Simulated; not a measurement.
# EuO (Pm-3m): seeking the equilibrium cell, part 2 of 3

Aim: the volume at which the pressure of EuO (Pm-3m) vanishes.

DFT PBE+U (U_eff = 6 eV on Eu 4f), scalar-relativistic, plane waves, PAW. Earlier steps stand in the parts before.

### Step 4. A new volume, run 3

The input, input.yaml:

```yaml
crystal:
  lattice:
    - [3.1326725989, 0.0, 0.0]
    - [0.0, 3.1326725989, 0.0]
    - [0.0, 0.0, 3.1326725989]
  atoms:
    - { symbol: Eu, position: [0.0, 0.0, 0.0], spin: 7.51 }
    - { symbol: O, position: [0.5, 0.5, 0.5] }
basis:
  ecutwfc: 420
  ecutrho_ratio: 4
kpoints:
  mp_grid: { grid: [10, 10, 10] }
hamiltonian:
  xc: pbe
  hubbard:
    sites:
      - { species: Eu, l: f, u_eff: 6.0, starting_ns: start.occupation_matrices }
    ns_hold: { iters: 6 }
scf:
  occupations: { method: gaussian, width: 0.05 }
  lower_state_search: "off"
output:
  forces: true
  stress: true
  eigenvalues: true
  populations: true
  hubbard: { sites: [{ species: Eu, l: f }] }
magnetization:
  spin_polarized: true
```

start.occupation_matrices holds the open shells' occupation matrices from the neighbouring geometry.

The run is started by

```console
$ dft run input.yaml --threads 2 --pin off --max-ram 5120MiB --backend cpu --events-out ev --progress --plain --runs-dir out
```

What it wrote:

```text
Warning: RAYON_NUM_THREADS=2 ignored (pool sized by the plan → 2); use --threads N
Eu: projections on atomic orbitals take those of the free atom [Kr 4d10] 4f7 5s2 5p6 5d0 6s2, of charge +0.00 (hamiltonian.pseudopotentials.projection_atoms); the dataset's partial waves leave at most 1.0e-3 of an orbital's norm unspanned inside its sphere
O: projections on atomic orbitals take those of the free atom [He] 2s2 2p4, of charge +0.00 (hamiltonian.pseudopotentials.projection_atoms); the dataset's partial waves leave at most 1.9e-8 of an orbital's norm unspanned inside its sphere
hamiltonian.hubbard.sites[].starting_ns: atoms 0 take their starting occupation matrices from start.occupation_matrices, whose run converged (SHA-256 )
Engine: dft, x86_64-unknown-linux-gnu
Pseudopotentials: kind: paw
Pseudopotential: Eu, paw, valence charge 17, recommended cutoff 420 eV (normal), Eu.paw
Pseudopotential: O, paw, valence charge 6, recommended cutoff 420 eV (normal), O.paw
Functional definition: PBE
  parameter kappa = 0.804
  parameter beta = 0.06672455060314922
  exchange = pbe_x(kappa = kappa, mu = beta*pi^2/3)
  correlation = pbe_c(beta = beta)
Crystal: 2 atoms, lattice volume = 30.743 Å³
Basis set: ecut = 420 eV, 619 PW (Γ), exchange–correlation on 48×48×48 points (8 copies of the dense FFT grid, shifted against one another)
Bands: 20, of which v1, the nominal top of the filled ones, is band 12 counted from 1 (11 counted from 0)
Symmetry: 48 space group operations
Space group: Pm-3m (ITA 221), of the structure as read, at distance tolerance 3.1e-5 Å
Magnetic group: BNS 221.92 (UNI 1594), of the structure as read, at distance tolerance 3.1e-5 Å
k-points: 56 of 1000
Non-local potential: Eu, projectors of the file, l = 0: 3, l = 1: 2, l = 2: 2, l = 3: 3
Non-local potential: O, projectors of the file, l = 0: 2, l = 1: 2, l = 2: 1
PAW form: soft (Blöchl's): semilocal exchange-correlation on the pseudo side does not see the compensation charge
PAW one-centre angular grid: Eu, 590 points (default); XC on 64 Gauss nodes
PAW one-centre angular grid: O, 110 points (default); XC on 64 Gauss nodes
Initial density: superposition of atomic densities (chi_scale 0.1, normalization cell)
Starting moments: Σ|m| = 7.51 μB on 1 of 2 sites
Initial wavefunctions: pseudopotential atomic-orbital guess
Functional: x = pbe(κ = 0.804, μ = 0.2195149727645171), c = pbe(β = 0.06672455060314922)
SCF iter   1: F=—  HF=-9334.267090 eV  |F-HF|=—  |Δ(HF+E_count)|=         —  Δρ=3.48e-1 (↑3.48e-1 ↓2.73e-1)  dr2=5.51e0  dr2_m=2.62e1  M=7.000 μB ∫|m|=7.224 μB  β_m=1.00  ethr=3.10e-3  ⟨swp⟩=5.5  Hψ=9113  notcnv=0
preconditioner: auto → none  [insulator: Δε(μ)=1.946 eV  Ē_g=15.217 eV  σ=0.050 eV  W_gap=1.00  n_scr=6 (ndim 8)  ℏωp=30.7 eV  f_vac=0.000  D(μ)=0.00/eV (n_scr^D=0)  ε∞_Penn≈5.1]
SCF iter   2: F=—  HF=-9327.787334 eV  |F-HF|=—  |Δ(HF+E_count)|=    6.48e0  Δρ=5.55e-2 (↑5.55e-2 ↓3.10e-2)  dr2=3.17e-1  dr2_m=4.01e-1  M=7.000 μB ∫|m|=7.199 μB  β_m=1.00  ethr=3.10e-3  ⟨swp⟩=3.0  Hψ=6350  notcnv=0  defer=146
SCF iter   3: F=—  HF=-9330.565465 eV  |F-HF|=—  |Δ(HF+E_count)|=    2.78e0  Δρ=2.03e-2 (↑2.03e-2 ↓1.11e-2)  dr2=1.19e-1  dr2_m=1.96e-2  M=7.000 μB ∫|m|=7.166 μB  β_m=1.00  ethr=1.38e-3  ⟨swp⟩=3.4  Hψ=5216  notcnv=0  defer=148
SCF iter   4: F=—  HF=-9333.044550 eV  |F-HF|=—  |Δ(HF+E_count)|=    2.48e0  Δρ=7.45e-3 (↑7.45e-3 ↓5.94e-3)  dr2=6.99e-3  dr2_m=8.21e-3  M=7.000 μB ∫|m|=7.160 μB  β_m=0.30  ethr=5.16e-4  ⟨swp⟩=3.5  Hψ=5018  notcnv=0  defer=152
Mixer restart at iter 4: flushing history
spin-set hold released at iteration 4 (site moments contracting): the magnetisation degrees of freedom join the quasi-Newton model from the next iteration; the mixer history was flushed
SCF iter   5: F=—  HF=-9334.418438 eV  |F-HF|=—  |Δ(HF+E_count)|=    1.37e0  Δρ=7.71e-3 (↑4.64e-3 ↓7.71e-3)  dr2=9.04e-3  dr2_m=7.56e-3  M=7.000 μB ∫|m|=7.156 μB  β_m=0.65  ethr=3.04e-5  ⟨swp⟩=2.7  Hψ=5089  notcnv=0  defer=163
SCF iter   6: F=—  HF=-9335.711684 eV  |F-HF|=—  |Δ(HF+E_count)|=    1.29e0  Δρ=1.96e-2 (↑1.96e-2 ↓2.30e-3)  dr2=9.70e-2  dr2_m=2.66e-2  M=7.000 μB ∫|m|=7.143 μB  β_m=0.50  ethr=3.04e-5  ⟨swp⟩=4.2  Hψ=7344  notcnv=0  defer=173
SCF iter   7: F=—  HF=-9335.667127 eV  |F-HF|=—  |Δ(HF+E_count)|=   4.46e-2  Δρ=3.37e-3 (↑3.37e-3 ↓2.76e-3)  dr2=7.83e-4  dr2_m=2.44e-3  M=7.000 μB ∫|m|=7.149 μB  β_m=0.50  ethr=3.04e-5  ⟨swp⟩=3.8  Hψ=5835  notcnv=0  defer=169
Mixer restart at iter 7: flushing history
SCF iter   8: F=—  HF=-9335.669937 eV  |F-HF|=—  |Δ(HF+E_count)|=         —  Δρ=1.90e-3 (↑1.90e-3 ↓1.58e-3)  dr2=1.74e-3  dr2_m=4.31e-4  M=7.000 μB ∫|m|=7.147 μB  β_m=0.50  ethr=3.40e-6  ⟨swp⟩=2.1  Hψ=4054  notcnv=0  defer=167
SCF iter   9: F=—  HF=-9335.670147 eV  |F-HF|=—  |Δ(HF+E_count)|=   2.10e-4  Δρ=1.38e-3 (↑1.34e-3 ↓1.38e-3)  dr2=1.83e-3  dr2_m=8.00e-5  M=7.000 μB ∫|m|=7.150 μB  β_m=0.40  ethr=3.40e-6  ⟨swp⟩=2.6  Hψ=4010  notcnv=0  defer=167
SCF iter  10: F=—  HF=-9335.669754 eV  |F-HF|=—  |Δ(HF+E_count)|=   3.93e-4  Δρ=6.26e-4 (↑6.26e-4 ↓5.40e-4)  dr2=7.92e-6  dr2_m=9.42e-5  M=7.000 μB ∫|m|=7.149 μB  β_m=0.62  ethr=3.40e-6  ⟨swp⟩=2.0  Hψ=3374  notcnv=0  defer=167
SCF iter  11: F=—  HF=-9335.669815 eV  |F-HF|=—  |Δ(HF+E_count)|=   6.08e-5  Δρ=1.14e-4 (↑1.14e-4 ↓8.56e-5)  dr2=8.62e-6  dr2_m=2.70e-7  M=7.000 μB ∫|m|=7.149 μB  β_m=0.48  ethr=3.44e-8  ⟨swp⟩=2.2  Hψ=3532  notcnv=0  defer=168
iter 12 met the thresholds in force, and the SCF goes on: an eigenvalue changes by 0.81 meV, over its tolerance of 0.50 meV (output.eigenvalues, Limitations)
SCF iter  12: F=-9335.669811 eV  HF=-9335.669811 eV  |F-HF|=1.84e-9  |Δ(HF+E_count)|=   3.91e-6  Δρ=1.35e-5 (↑3.86e-6 ↓1.35e-5)  dr2=5.65e-8  dr2_m=1.04e-8  M=7.000 μB ∫|m|=7.149 μB  β_m=0.65  ethr=4.35e-10  ⟨swp⟩=10.4  Hψ=13678  notcnv=0
iter 13 met the thresholds in force, and the SCF goes on: an eigenvalue changes by 0.15 meV, over its tolerance of 0.06 meV (output.eigenvalues, Limitations)
SCF iter  13: F=-9335.669811 eV  HF=-9335.669811 eV  |F-HF|=3.06e-9  |Δ(HF+E_count)|=   2.40e-8  Δρ=4.13e-6 (↑4.13e-6 ↓3.71e-6)  dr2=2.50e-9  dr2_m=2.58e-9  M=7.000 μB ∫|m|=7.149 μB  β_m=1.00  ethr=2.46e-10  ⟨swp⟩=2.7  Hψ=7380  notcnv=0
Mixer restart at iter 13: flushing history
SCF iter  14: F=-9335.669811 eV  HF=-9335.669811 eV  |F-HF|=9.49e-9  |Δ(HF+E_count)|=   8.74e-9  Δρ=4.16e-6 (↑4.16e-6 ↓1.72e-6)  dr2=5.80e-9  dr2_m=1.10e-9  M=7.000 μB ∫|m|=7.149 μB  ethr=1.09e-11  ⟨swp⟩=2.5  Hψ=7396  notcnv=0
SCF 1 converged in 14 iterations: F = -9335.669811 eV  dr2 = 5.80e-9
SCF converged after 14 iterations
an eigenvalue changed by more than its tolerance at an iteration that met the thresholds in force, so the SCF went on 2 times, its first undamped step at iteration 13: the last check found none over its tolerance
Magnetization: 7.0000 μB (15.0000 up, 8.0000 down)
Absolute magnetization: 7.1493 μB (∫|ρ↑−ρ↓|)
Spin contamination: 0.0107 ħ² per cell (⟨S²⟩ above its minimum at these occupations)
Per-site moments (μB) at R_I (Å): [(6.835640255831615, 1.1191017966095629), (-0.061146879872691046, 1.1191017966095629)]
Free energy (F): -9335.669811 eV
Harris-Foulkes:  -9335.669811 eV  (|F-HF|=9.49e-9)
Internal energy: -9335.669811 eV  (E = F + TS)
E sigma→0 (E₀):  -9335.669811 eV
Fermi energy:    14.340063 eV
--- Per-component energies (eV) ---
  E_band       = 85.547135
  E_kinetic    = 526.636513
  E_local      = -1800.953460  (includes V_loc(G=0)·N_el)
  E_nonlocal   = 529.246408
  E_hartree    = 706.523267
  E_xc         = -252.130078
  E_vxc        = -298.611269  (∫ρ·V_xc dr)
  E_hubbard    = 0.184353  (on-site DFT+U / exact-exchange correction)
  E_vhub       = -20.586542  (the Hubbard potential's part of the band-sum identity)
  E_paw        = -6549.876237  (= ΣΔE_a)
  E_vpaw       = -263.229516  (= ΣTr[D̂ρ^β])
  E_aug_tail   = 0.002381  (compensation charges beyond the density's cutoff)
  E_ewald      = -2495.302957
  E_smearing   = -0.000000  (= −TS)
  E_closure    = -0.000000  (closes the sum)
  Σ components = -9335.669811   (vs F -9335.669811, Δ=0.00e0)
--- Specified on-site occupations, and those of the state reported ---
  electrons in the specified blocks: 6.9835 specified, 6.9851 found
  site 0 (l=f) ↑: largest change of an orbital's occupation 0.0008; electrons 6.9586 specified, 6.9616 found; spectral distance 0.0015
  site 0 (l=f) ↓: largest change of an orbital's occupation 0.0004; electrons 0.0249 specified, 0.0235 found; spectral distance 0.0006
--- Forces (eV/Å), atoms counted from 1 ---
  atom   1  Eu    -0.00000000    -0.00000000     0.00000000
  atom   2  O      0.00000000    -0.00000000    -0.00000000
  max |Σ_I F_I| component: 1.44e-29 eV/Å
--- Stress (GPa, compression-positive) ---
        1.266113       0.000000       0.000000
       -0.000000       1.266113       0.000000
        0.000000       0.000000       1.266113
  P = ⅓ Tr σ = 1.2661 GPa (12.661 kbar)
--- Band table (eV; the first three rows and the last of 112) ---
  k-point 0 ↑: bands = ["-25.9104", "-4.0431", "-4.0431", "-4.0431", "-2.8542", "12.0268", "12.0268", "12.0268", "12.7856", "12.7856", "12.7856", "13.0560", "13.8333", "13.8333", "13.8333", "14.6203", "14.6203", "16.6413", "22.6547", "22.6547"]
  k-point 1 ↑: bands = ["-25.8953", "-4.3956", "-4.0249", "-4.0249", "-2.6020", "11.7727", "12.0318", "12.0318", "12.7521", "12.7976", "12.7976", "13.0484", "13.3899", "13.7681", "13.7681", "14.7180", "15.3243", "17.1496", "22.4936", "22.4936"]
  k-point 2 ↑: bands = ["-25.8551", "-5.0421", "-3.9769", "-3.9769", "-2.2044", "11.1110", "12.0448", "12.0448", "12.6746", "12.8278", "12.8278", "12.9900", "13.0284", "13.5962", "13.5962", "14.9718", "16.6753", "18.3171", "22.1285", "22.1285"]
  k-point 55 ↓: bands = ["-22.2471", "-2.8541", "-2.8541", "-2.8541", "-2.2104", "9.8623", "9.8623", "9.8623", "21.2478", "21.2478", "21.2478", "23.3957", "23.3957", "23.3957", "23.5660", "23.8710", "23.8710", "23.8710", "27.4142", "27.4142"]
Occupation matrices written to <dir>
--- Löwdin populations: 2 sites ---
  site symbol       q [e]    m [muB]
     0     Eu     16.3887     7.0711
     1      O      6.5748    -0.0744
  spilling = 0.001589 (of n_electrons = 23.000000)
--- Occupation matrices: 1 shell (run DFT+U table (all-electron-ortho-atomic); ε = 2.39e-4) ---
  Eu0 f_4F: site group Oh (m-3m)
  Eu0 f_4F up     Tr n = 6.9616  λ = 0.990 0.990 0.990 0.998 0.998 0.998 0.998  [3× z3 0.33 (T1u 1.00) T1u(1.00) | 3× z(x2-y2) 0.33 (T2u 1.00) T2u(1.00) | xyz 1.00 (A2u 1.00) A2u(1.00)]
  Eu0 f_4F dn     Tr n = 0.0235  λ = 0.002 0.002 0.002 0.003 0.003 0.003 0.007  [3× z(x2-y2) 0.33 (T2u 1.00) T2u(1.00) | 3× z3 0.33 (T1u 1.00) T1u(1.00) | xyz 1.00 (A2u 1.00) A2u(1.00)]
  specified occupation → Eu0 f_4F up: matrix, ‖Δ‖_F = 0.0015, Tr Δ = -0.0030, displaced = 0.0015, d_λ = 0.0015; orbital distance = 0.0000
  specified occupation → Eu0 f_4F dn: matrix, ‖Δ‖_F = 0.0006, Tr Δ = +0.0014, displaced = 0.0007, d_λ = 0.0006; orbital distance = 0.0000
  Tr n, λ and their labels are of the run-group-symmetrised matrices; stabiliser: 48 of 96 elements of G0×{1,Θ} (closed), max defect 4.0e-15 at τ = 5.1e-5
```

It took 4.4 s on 2 threads of Intel Xeon 6975P-C (Granite Rapids), shared host; peak memory 0.43 GiB.

Read off: volume 15.371 Å³/atom, pressure 1.27 GPa, mesh gap 0.56 eV, moments in the atoms' spheres Eu 6.84; O -0.06 μB.

(Part 2 of 3 ends here.)
